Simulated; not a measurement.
A run of the program is set up as follows.

File input.yaml:

```yaml
crystal:
  lattice:
    - [0.0, 3.184, 3.184]
    - [3.184, 0.0, 3.184]
    - [3.184, 3.184, 0.0]
  atoms:
    - { symbol: Ra, position: [0.0, 0.0, 0.0] }
    - { symbol: F, position: [0.75, 0.75, 0.75] }
    - { symbol: F, position: [0.25, 0.25, 0.25] }
hamiltonian:
  xc: pbe
  pseudopotentials: { kind: paw }
kpoints:
  mp_grid: { grid: [7, 7, 7] }
scf:
  occupations: { method: fermi_dirac, width: 0.05 }
output:
  forces: true
  stress: true
  eigenvalues: true
  write_density: true
  write_potential: true
  elf: true
  volumetric_format: npy
relax:
  f_tol: 0.01
  max_steps: 40
  cell: { stress_tol: 0.05 }
```

Potentials or basis: built-in PAW earlier set.

Launch:

```bash
$ dft run input.yaml --threads 2 --pin off --max-ram 5632MiB --backend cpu --events-out ev --progress --plain --runs-dir out
```

Q: Predict the band gap on the k mesh.

A: 5.96 eV, indirect (least direct gap 6.08 eV).

Q: What does it give for the space group after relaxing (to 0.05 Å)?

A: Fm-3m (No. 225).

Q: Estimate the relaxed volume.

A: 22.29 Å³/atom.

Q: What does it give for the relaxed cell?

A: a = 4.556 Å, b = 4.556 Å, c = 4.556 Å, α = 60.00°, β = 60.00°, γ = 60.00°.

Step by step:
| step | energy change (eV) | largest force (eV/Å) | volume (Å³) |
| --- | --- | --- | --- |
| 1 | 0.0000 | 0.0000 | 64.56 |
| 2 | -0.0126 | 0.0000 | 67.06 |
| 3 | -0.0128 | 0.0000 | 66.88 |
| 4 | -0.0130 | 0.0000 | 66.88 |

Caveat: odd divisions of the mesh miss points on the zone boundary, where band edges often lie, so the gap on the mesh can be too wide; the plane-wave basis is chosen anew once the cell has moved, so the energies of steps on either side of that aren't comparable; spin-orbit coupling is left out, which moves the levels of the heavy elements. A k mesh can miss the band edges.

Timing: the PBE cell relaxation behind this (3 atoms in its input) took 8.8 s on 2 threads of AMD EPYC 7R43 (Zen 3), with a peak memory of 0.48 GiB. The host was shared with other jobs. The program was a development build.
